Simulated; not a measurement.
What does this script print? It uses the program's Python interface.

Contents of `ch6bfsite.xyz`:
```text
11

C    -1.57320   -0.75340    0.80790
B    -0.20950   -0.19360    1.28590
Te    1.60880   -1.04140    0.40680
Si    1.61110    0.63690   -1.42140
F     1.62650    2.17360   -0.78820
H    -2.42540   -0.14150    1.32540
H    -1.69150   -0.53710   -0.29220
H    -1.67530   -1.77570    1.00490
H    -0.12990    0.69040    2.13110
H     2.66530    0.41480   -2.31560
H     0.25860    0.46990   -2.12410
```

`bde.py`
```python
# -*- coding: utf-8 -*-
import dft


def total_energy(molecule, charge=0, unpaired=0):
    calc = (
        molecule.calculation()
        .basis(gaussian='def2-TZVP')
        .functional('pbe0')
    )
    if charge:
        calc = calc.charge(charge)
    if unpaired:
        calc = calc.spin('collinear', total=unpaired)
    return calc.run(threads=1).report['free_energy_ev']

def without(molecule, index):
    rest = dft.Crystal.molecule()
    for i, site in enumerate(molecule.cartesian_sites):
        if i != index:
            rest = rest.atom(site.symbol, site.position_ang)
    return rest


def main():
    ch6bfsite = dft.Crystal.molecule_from_extxyz('ch6bfsite.xyz')

    whole = total_energy(ch6bfsite, 0)
    hydrogen = total_energy(dft.Crystal.molecule().atom('H', (0, 0, 0)), 0, 1)
    print(f'E(molecule) = {whole:.5f} eV, E(H) = {hydrogen:.5f} eV')
    for index in [7, 8, 10]:
        radical = total_energy(without(ch6bfsite, index), 0, 1)
        print(f'H{index}: homolysis {96.485332 * (radical + hydrogen - whole):.1f} kJ/mol')
        anion = total_energy(without(ch6bfsite, index), -1)
        print(f'H{index}: loss of a proton {96.485332 * (anion - whole):.1f} kJ/mol')


if __name__ == '__main__':
    main()
```

```console
$ python bde.py
E(molecule) = -19694.78999 eV, E(H) = -13.63389 eV
H7: homolysis 463.2 kJ/mol
H7: loss of a proton 1550.1 kJ/mol
H8: homolysis 427.2 kJ/mol
H8: loss of a proton 1703.2 kJ/mol
H10: homolysis 370.9 kJ/mol
H10: loss of a proton 1586.0 kJ/mol
```

What to keep in mind:
- Total energies depend on the basis set; only differences at equal settings carry meaning.
- The geometry is a force-field or estimated start, not a minimum of this method, and the basis set is short of its limit. All parts are taken at fixed geometry, without zero-point energy.
- def2 sets replace the cores of elements past krypton by effective core potentials.
- The spin-orbit lowering of heavy atoms is left out.
- Anions want diffuse functions, which this basis lacks.
- Wall time of the script: 3.3 min on 1 thread of Arm Neoverse N1 (shared host), peak memory 0.75 GiB.
